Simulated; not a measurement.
Debugging vertical spin-state energies of AlClH₂OS₂, SMILES [OH][Al]([Cl])[S]S (the Python package of the program (0.2.0)).

Input file `alclh2os2.xyz`:
```text
7

O    -0.35510   -0.13930    1.99120
Al    0.51070   -0.72880    0.52160
Cl    2.67490   -0.97810    0.60770
S    -0.51860   -1.16840   -1.40590
S    -0.33560    0.80710   -2.11910
H    -0.39700    0.90520    1.86530
H    -1.51800    1.23420   -1.50650
```

`spin_alclh2os2.py`
```python
import logging
import sys

import dft as az

logging.basicConfig(stream=sys.stdout, format="%(levelname)s:%(name)s:%(message)s")
log = logging.getLogger("run")
log.setLevel(logging.INFO)


def main() -> None:
    geometry = az.Crystal.molecule_from_extxyz("alclh2os2.xyz")

    calc = (
        geometry.calculation()
        .basis(gaussian="def2-SVP")
        .functional("HF")
    )
    found = {}
    for unpaired in [0, 2]:
        rep = calc.spin("collinear", total=unpaired).report
        s = unpaired / 2
        found[unpaired] = rep["free_energy_ev"]
        log.info(f"2S+1 = {unpaired + 1}: E = {found[unpaired]:.5f} eV, <S^2> = {abs(rep['mean_field']['state']['spin_squared']):.3f} (pure state {s * (s + 1):.2f})")
    lowest = min(found, key=found.get)
    for unpaired, e in found.items():
        log.info(f"multiplicity {unpaired + 1}: {23.060548 * (e - found[lowest]):.1f} kcal/mol above the lowest")


if __name__ == "__main__":
    main()
```

Running `python spin_alclh2os2.py` prints:
```text
Traceback (most recent call last):
  File "spin_alclh2os2.py", line 31, in <module>
    main()
    ~~~~^^
  File "spin_alclh2os2.py", line 21, in main
    rep = calc.spin("collinear", total=unpaired).report
          ^^^^^^^^^^^^^^^^^^^^^^^^^^^^^^^^^^^^^^^^^^^^^
AttributeError: 'Calculation' object has no attribute 'report'
```

Find the fault and give the corrected script.

The fault: the calculation is never run. Mended:

```diff
--- before
+++ after
@@ -20,3 +20,3 @@
     for unpaired in [0, 2]:
-        rep = calc.spin("collinear", total=unpaired).report
+        rep = calc.spin("collinear", total=unpaired).run().report
         s = unpaired / 2
```

With that change:

```console
$ python spin_alclh2os2.py
INFO:run:2S+1 = 1: E = -42779.43709 eV, <S^2> = 0.000 (pure state 0.00)
INFO:run:2S+1 = 3: E = -42775.89245 eV, <S^2> = 2.029 (pure state 2.00)
INFO:run:multiplicity 1: 0.0 kcal/mol above the lowest
INFO:run:multiplicity 3: 81.7 kcal/mol above the lowest
```

Total energies depend on the basis set; only differences at equal settings carry meaning. The geometry is a force-field or estimated start, not a minimum of this method, and the basis set is short of its limit. All parts are taken at fixed geometry, without zero-point energy. Hartree-Fock leaves correlation out, so it favours high-spin states too much. The whole script took 18 s on 1 thread of Arm Neoverse V1, on a shared host, peak memory 0.3 GiB.
